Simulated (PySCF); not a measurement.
# Th⁴⁶⁺, Th⁴⁷⁺: ionisation energy in even-tempered 17s12p9d4f3g, part 2 of 2

Aim: the ionisation energy of thorium from differences of total energies, at each level of theory, and how far each lands from the tabulated value where there is one.

PySCF 2.14.0; even-tempered 17s12p9d4f3g, the non-relativistic Hamiltonian (point nucleus). The scripts are equivalent inputs of a driver's runs.

### Step 3. Th⁴⁷⁺: the ladder of methods

**UHF**

input.py

```python
from pyscf import gto, scf, dft, mp, cc
mol = gto.M(atom="Th 0 0 0", charge=47, spin=3, symmetry="D2h",
            basis=gto.etbs([(0, 17, 5.6, 2.5), (1, 12, 7.3, 2.5), (2, 9, 7.3, 2.5), (3, 4, 35, 2.7), (4, 3, 52, 2.7)]))
mf = scf.UHF(mol)
mf.irrep_nelec = {'Ag': (8, 7), 'B1g': (2, 2), 'B2g': (2, 1), 'B3g': (2, 1), 'B1u': (3, 3), 'B2u': (3, 3), 'B3u': (3, 3)}
mf.kernel()
```

What it wrote:

```text
damping factor = 0
level_shift factor = 0
DIIS = <class 'pyscf.scf.diis.CDIIS'>
diis_start_cycle = 1
diis_space = 10
diis_damp = 0
SCF conv_tol = 1e-09
SCF conv_tol_grad = None
number electrons alpha = 23  beta = 20
cycle= 1 E= -22868.2001476082  delta_E= -0.00882  |g|= 0.0536  |ddm|= 0.0282
cycle= 2 E= -22868.2002358182  delta_E= -8.82e-05  |g|= 0.00589  |ddm|= 0.00282
cycle= 3 E= -22868.2002369089  delta_E= -1.09e-06  |g|= 0.000105  |ddm|= 0.000351
cycle= 4 E= -22868.2002369091  delta_E= -1.6e-10  |g|= 1.39e-05  |ddm|= 5.12e-06
converged SCF energy = -22868.2002369091  <S^2> = 3.7504583  2S+1 = 4.0002291
```

CPU time 17 s on a shared host, the integrals not counted.

Orbital energies by shell (radii are means over both spins):

```csv
shell,electrons,mean orbital energy (eV),spread (eV),rms radius (bohr)
1s α,1,-98856.9,0,0.0194
1s β,1,-98856.6,0,0.0194
2s α,1,-19078.5,0,0.0761
2s β,1,-19069.1,0,0.0761
2p α,3,-18497.9,0,0.0653
2p β,3,-18488.5,0,0.0653
3s α,1,-6436.7,0,0.185
3s β,1,-6431.6,0,0.185
3p α,3,-6160.6,0,0.176
3p β,3,-6155.6,0,0.176
3d α,5,-5658.2,2.309,0.153
3d β,5,-5649.3,7.463,0.153
4s α,1,-2978.3,0,0.366
4s β,1,-2957.7,0,0.366
4p α,3,-2848.5,0,0.365
4p β,3,-2823.0,0,0.365
4d α,5,-2616.5,4.327,0.351
4d β,2,-2605.1,0,0.351
```

⟨S²⟩ = 3.750, ⟨L²⟩ = 12.01.

Spin-orbit constants on these orbitals (cm⁻¹; bare nucleus, screened nucleus, mean field): 4d 160500, 142700, 140000. To first order in LS coupling the lowest level has J = 9/2 and lies 26.0 eV below the centre of the term.

A non-relativistic calculation at this Z misses sizeable relativistic shifts. Spin-orbit coupling is strong in this species (close to jj coupling), so the high-spin LS determinant is a model state, not a physical level.

**LDA**

Changes to input.py:

```diff
@@ -3,3 +3,3 @@
             basis=gto.etbs([(0, 17, 5.6, 2.5), (1, 12, 7.3, 2.5), (2, 9, 7.3, 2.5), (3, 4, 35, 2.7), (4, 3, 52, 2.7)]))
-mf = scf.UHF(mol)
+mf = dft.UKS(mol, xc="LDA,VWN")
 mf.irrep_nelec = {'Ag': (8, 7), 'B1g': (2, 2), 'B2g': (2, 1), 'B3g': (2, 1), 'B1u': (3, 3), 'B2u': (3, 3), 'B3u': (3, 3)}
```

What it wrote:

```text
damping factor = 0
level_shift factor = 0
DIIS = <class 'pyscf.scf.diis.CDIIS'>
diis_start_cycle = 1
diis_space = 10
diis_damp = 0
SCF conv_tol = 1e-09
SCF conv_tol_grad = None
number electrons alpha = 23  beta = 20
XC functionals = LDA,VWN
    P. A. M. Dirac.,  Math. Proc. Cambridge Philos. Soc. 26, 376 (1930)
    F. Bloch.,  Z. Phys. 57, 545 (1929)
    S. H. Vosko, L. Wilk, and M. Nusair.,  Can. J. Phys. 58, 1200 (1980)
cycle= 1 E= -22859.180586605  delta_E= -0.0323  |g|= 0.0655  |ddm|= 0.161
cycle= 2 E= -22859.1805955404  delta_E= -8.94e-06  |g|= 0.00519  |ddm|= 0.00295
cycle= 3 E= -22859.1805956108  delta_E= -7.04e-08  |g|= 0.000304  |ddm|= 0.000141
cycle= 4 E= -22859.1805956114  delta_E= -5.89e-10  |g|= 2.35e-05  |ddm|= 2.17e-05
converged SCF energy = -22859.1805956114  <S^2> = 3.7500252  2S+1 = 4.0000126
```

CPU time 1.8 s on a shared host, the integrals not counted.

**PBE**

input.py

```python
from pyscf import gto, scf, dft, mp, cc
mol = gto.M(atom="Th 0 0 0", charge=47, spin=3, symmetry="D2h",
            basis=gto.etbs([(0, 17, 5.6, 2.5), (1, 12, 7.3, 2.5), (2, 9, 7.3, 2.5), (3, 4, 35, 2.7), (4, 3, 52, 2.7)]))
mf = dft.UKS(mol, xc="PBE")
mf.irrep_nelec = {'Ag': (8, 7), 'B1g': (2, 2), 'B2g': (2, 1), 'B3g': (2, 1), 'B1u': (3, 3), 'B2u': (3, 3), 'B3u': (3, 3)}
mf.kernel()
```

What it wrote:

```text
damping factor = 0
level_shift factor = 0
DIIS = <class 'pyscf.scf.diis.CDIIS'>
diis_start_cycle = 1
diis_space = 10
diis_damp = 0
SCF conv_tol = 1e-09
SCF conv_tol_grad = None
number electrons alpha = 23  beta = 20
XC functionals = PBE
    J. P. Perdew, K. Burke, and M. Ernzerhof.,  Phys. Rev. Lett. 77, 3865 (1996)
    J. P. Perdew, K. Burke, and M. Ernzerhof.,  Phys. Rev. Lett. 78, 1396 (1997)
    J. P. Perdew, K. Burke, and M. Ernzerhof.,  Phys. Rev. Lett. 77, 3865 (1996)
    J. P. Perdew, K. Burke, and M. Ernzerhof.,  Phys. Rev. Lett. 78, 1396 (1997)
cycle= 1 E= -22869.6680748608  delta_E= -0.0199  |g|= 0.0293  |ddm|= 0.111
cycle= 2 E= -22869.6680869255  delta_E= -1.21e-05  |g|= 0.00548  |ddm|= 0.00556
cycle= 3 E= -22869.6680872311  delta_E= -3.06e-07  |g|= 0.000583  |ddm|= 0.000606
cycle= 4 E= -22869.6680872327  delta_E= -1.55e-09  |g|= 6.49e-06  |ddm|= 2.15e-05
cycle= 5 E= -22869.6680872327  delta_E= 2.55e-11  |g|= 7.56e-08  |ddm|= 8.07e-07
converged SCF energy = -22869.6680872327  <S^2> = 3.7500525  2S+1 = 4.0000262
```

It used 2.8 s of CPU time after the integrals (shared host).

**PBE0**

input.py

```python
from pyscf import gto, scf, dft, mp, cc
mol = gto.M(atom="Th 0 0 0", charge=47, spin=3, symmetry="D2h",
            basis=gto.etbs([(0, 17, 5.6, 2.5), (1, 12, 7.3, 2.5), (2, 9, 7.3, 2.5), (3, 4, 35, 2.7), (4, 3, 52, 2.7)]))
mf = dft.UKS(mol, xc="PBE0")
mf.irrep_nelec = {'Ag': (8, 7), 'B1g': (2, 2), 'B2g': (2, 1), 'B3g': (2, 1), 'B1u': (3, 3), 'B2u': (3, 3), 'B3u': (3, 3)}
mf.kernel()
```

What it wrote:

```text
damping factor = 0
level_shift factor = 0
DIIS = <class 'pyscf.scf.diis.CDIIS'>
diis_start_cycle = 1
diis_space = 10
diis_damp = 0
SCF conv_tol = 1e-09
SCF conv_tol_grad = None
number electrons alpha = 23  beta = 20
XC functionals = PBE0
    C. Adamo and V. Barone.,  J. Chem. Phys. 110, 6158 (1999)
    M. Ernzerhof and G. E. Scuseria.,  J. Chem. Phys. 110, 5029 (1999)
cycle= 1 E= -22869.9589226883  delta_E= -0.0123  |g|= 0.0253  |ddm|= 0.0788
cycle= 2 E= -22869.9589313382  delta_E= -8.65e-06  |g|= 0.00364  |ddm|= 0.00492
cycle= 3 E= -22869.9589314594  delta_E= -1.21e-07  |g|= 0.000505  |ddm|= 0.000346
cycle= 4 E= -22869.9589314609  delta_E= -1.46e-09  |g|= 1.06e-05  |ddm|= 2.7e-05
cycle= 5 E= -22869.9589314609  delta_E= -2.18e-11  |g|= 1.74e-07  |ddm|= 1.44e-06
converged SCF energy = -22869.9589314609  <S^2> = 3.7501151  2S+1 = 4.0000576
```

It used 5.2 s of CPU time after the integrals (shared host).

**r2SCAN**

input.py

```python
from pyscf import gto, scf, dft, mp, cc
mol = gto.M(atom="Th 0 0 0", charge=47, spin=3, symmetry="D2h",
            basis=gto.etbs([(0, 17, 5.6, 2.5), (1, 12, 7.3, 2.5), (2, 9, 7.3, 2.5), (3, 4, 35, 2.7), (4, 3, 52, 2.7)]))
mf = dft.UKS(mol, xc="R2SCAN")
mf.irrep_nelec = {'Ag': (8, 7), 'B1g': (2, 2), 'B2g': (2, 1), 'B3g': (2, 1), 'B1u': (3, 3), 'B2u': (3, 3), 'B3u': (3, 3)}
mf.kernel()
```

What it wrote:

```text
damping factor = 0
level_shift factor = 0
DIIS = <class 'pyscf.scf.diis.CDIIS'>
diis_start_cycle = 1
diis_space = 10
diis_damp = 0
SCF conv_tol = 1e-09
SCF conv_tol_grad = None
number electrons alpha = 23  beta = 20
XC functionals = R2SCAN
    J. W. Furness, A. D. Kaplan, J. Ning, J. P. Perdew, and J. Sun.,  J. Phys. Chem. Lett. 11, 8208-8215 (2020)
    J. W. Furness, A. D. Kaplan, J. Ning, J. P. Perdew, and J. Sun.,  J. Phys. Chem. Lett. 11, 9248-9248 (2020)
    J. W. Furness, A. D. Kaplan, J. Ning, J. P. Perdew, and J. Sun.,  J. Phys. Chem. Lett. 11, 8208-8215 (2020)
    J. W. Furness, A. D. Kaplan, J. Ning, J. P. Perdew, and J. Sun.,  J. Phys. Chem. Lett. 11, 9248-9248 (2020)
cycle= 1 E= -22870.2519483213  delta_E= -0.0112  |g|= 0.023  |ddm|= 0.0879
cycle= 2 E= -22870.2519514247  delta_E= -3.1e-06  |g|= 0.00217  |ddm|= 0.00141
cycle= 3 E= -22870.2519514458  delta_E= -2.12e-08  |g|= 0.000261  |ddm|= 9.42e-05
cycle= 4 E= -22870.2519514462  delta_E= -3.6e-10  |g|= 7.32e-06  |ddm|= 1.38e-05
converged SCF energy = -22870.2519514462  <S^2> = 3.7501468  2S+1 = 4.0000734
```

CPU time 4.9 s on a shared host, the integrals not counted.

**BHandHLYP**

input.py

```python
from pyscf import gto, scf, dft, mp, cc
mol = gto.M(atom="Th 0 0 0", charge=47, spin=3, symmetry="D2h",
            basis=gto.etbs([(0, 17, 5.6, 2.5), (1, 12, 7.3, 2.5), (2, 9, 7.3, 2.5), (3, 4, 35, 2.7), (4, 3, 52, 2.7)]))
mf = dft.UKS(mol, xc="BHANDHLYP")
mf.irrep_nelec = {'Ag': (8, 7), 'B1g': (2, 2), 'B2g': (2, 1), 'B3g': (2, 1), 'B1u': (3, 3), 'B2u': (3, 3), 'B3u': (3, 3)}
mf.kernel()
```

What it wrote:

```text
damping factor = 0
level_shift factor = 0
DIIS = <class 'pyscf.scf.diis.CDIIS'>
diis_start_cycle = 1
diis_space = 10
diis_damp = 0
SCF conv_tol = 1e-09
SCF conv_tol_grad = None
number electrons alpha = 23  beta = 20
XC functionals = BHANDHLYP
    A. D. Becke.,  J. Chem. Phys. 98, 1372 (1993)
    Defined through Gaussian implementation.
cycle= 1 E= -22870.7987954023  delta_E= -0.00865  |g|= 0.0289  |ddm|= 0.0613
cycle= 2 E= -22870.7988107042  delta_E= -1.53e-05  |g|= 0.00297  |ddm|= 0.00398
cycle= 3 E= -22870.798810804  delta_E= -9.97e-08  |g|= 0.000492  |ddm|= 0.000183
cycle= 4 E= -22870.7988108056  delta_E= -1.59e-09  |g|= 7.94e-06  |ddm|= 2.92e-05
cycle= 5 E= -22870.7988108056  delta_E= -2.55e-11  |g|= 5.17e-07  |ddm|= 7.07e-07
converged SCF energy = -22870.7988108056  <S^2> = 3.7502012  2S+1 = 4.0001006
```

CPU time 5.2 s on a shared host, the integrals not counted.

**BP86**

input.py

```python
from pyscf import gto, scf, dft, mp, cc
mol = gto.M(atom="Th 0 0 0", charge=47, spin=3, symmetry="D2h",
            basis=gto.etbs([(0, 17, 5.6, 2.5), (1, 12, 7.3, 2.5), (2, 9, 7.3, 2.5), (3, 4, 35, 2.7), (4, 3, 52, 2.7)]))
mf = dft.UKS(mol, xc="B88,P86")
mf.irrep_nelec = {'Ag': (8, 7), 'B1g': (2, 2), 'B2g': (2, 1), 'B3g': (2, 1), 'B1u': (3, 3), 'B2u': (3, 3), 'B3u': (3, 3)}
mf.kernel()
```

What it wrote:

```text
damping factor = 0
level_shift factor = 0
DIIS = <class 'pyscf.scf.diis.CDIIS'>
diis_start_cycle = 1
diis_space = 10
diis_damp = 0
SCF conv_tol = 1e-09
SCF conv_tol_grad = None
number electrons alpha = 23  beta = 20
XC functionals = B88,P86
    A. D. Becke.,  Phys. Rev. A 38, 3098 (1988)
    J. P. Perdew.,  Phys. Rev. B 33, 8822 (1986)
cycle= 1 E= -22871.7807519753  delta_E= -0.0201  |g|= 0.0387  |ddm|= 0.103
cycle= 2 E= -22871.780771979  delta_E= -2e-05  |g|= 0.0089  |ddm|= 0.00671
cycle= 3 E= -22871.7807726403  delta_E= -6.61e-07  |g|= 0.000308  |ddm|= 0.000767
cycle= 4 E= -22871.7807726406  delta_E= -3.2e-10  |g|= 9.71e-06  |ddm|= 2.05e-05
converged SCF energy = -22871.7807726406  <S^2> = 3.7500518  2S+1 = 4.0000259
```

It used 2.3 s of CPU time after the integrals (shared host).

**MP2 (outer shells)**

input.py

```python
from pyscf import gto, scf, dft, mp, cc
mol = gto.M(atom="Th 0 0 0", charge=47, spin=3, symmetry="D2h",
            basis=gto.etbs([(0, 17, 5.6, 2.5), (1, 12, 7.3, 2.5), (2, 9, 7.3, 2.5), (3, 4, 35, 2.7), (4, 3, 52, 2.7)]))
mf = scf.UHF(mol)
mf.irrep_nelec = {'Ag': (8, 7), 'B1g': (2, 2), 'B2g': (2, 1), 'B3g': (2, 1), 'B1u': (3, 3), 'B2u': (3, 3), 'B3u': (3, 3)}
mf.kernel()
mp.UMP2(mf, frozen=14).kernel()
```

This step left no log, only its results.

CPU time 2.8 s on a shared host, the integrals not counted.

With 15 electrons correlated, the MP2 correlation energy is -0.31427 hartree (-0.10091 same spin, -0.21337 opposite spin); the SCS form gives -0.28968. Largest pairs of shells: 4p-4d -0.1388, 4d-4d -0.0965, 4p-4p -0.0376, 4s-4d -0.0212, 4s-4p -0.0179.

Radial density 4πr²ρ of Th⁴⁷⁺ at UHF:

```csv
r (bohr),density,spin density
0.000355,0.781,0.000
0.000597,2.12,0.000
0.00100,5.56,0.000
0.00169,13.9,0.000
0.00284,32.0,0.000
0.00478,64.0,0.000
0.00804,102,0.000
0.0135,117,0.006
0.0227,109,0.075
0.0382,148,0.686
0.0643,156,3.292
0.108,148,4.331
0.182,98.7,0.343
0.306,68.4,12.296
0.515,13.2,2.289
0.866,0.0752,0.015
```

### Step 4. How the shells move

Highest occupied Hartree-Fock shell of each state: Th⁴⁶⁺ 4d β at -2537.8 eV; Th⁴⁷⁺ 4d β at -2605.1 eV.

### Step 5. The energy differences

Ionisation energy: Th⁴⁶⁺ [Kr] 4d8 (3F) → Th⁴⁷⁺ [Kr] 4d7 (4F).

```csv
method,value (eV),less the reference (eV),"CPU time, both states (s)"
UHF,2534.6,+10.6,36
LDA,2536.8,+12.8,3.5
PBE,2536.7,+12.7,5.5
PBE0,2536.8,+12.8,11
r2SCAN,2537.0,+13.0,10
BHandHLYP,2536.3,+12.3,10
BP86,2537.1,+13.1,4.5
MP2 (outer shells),2534.9,+10.9,41
SCS-MP2 (outer shells),2534.9,+10.9,41
```

Reference: 2524 ± 4 eV (theoretical estimate listed by NIST; NIST Atomic Spectra Database, ionization energies). Spin-orbit coupling is strong in these open shells (close to jj coupling). The scalar numbers leave it out, so it can dominate the gap to the real levels. The calculation is non-relativistic, so it cannot be held against the reference.

Times are CPU seconds on a shared host without the integrals; correlated rows include their Hartree-Fock run, whose time holds the symmetry-adapted start and any spin-orbit constants, while functionals begin from orbitals already made.

### Step 6. Summary of results

The summary covers parts 1 to 2.

```
                quantity                                                         value
ionisation energy, Th⁴⁶⁺  UHF 2534.6, MP2 (outer shells) 2534.9 eV; reference 2524 ± 4
```

**Reading.** The methods span 2.496 eV, from UHF (2534.6) to BP86 (2537.1). The reference is uncertain or not like for like (spin-orbit coupling or other relativistic terms), so no ranking of close methods is drawn. The basis is finite, and no extrapolation was made.
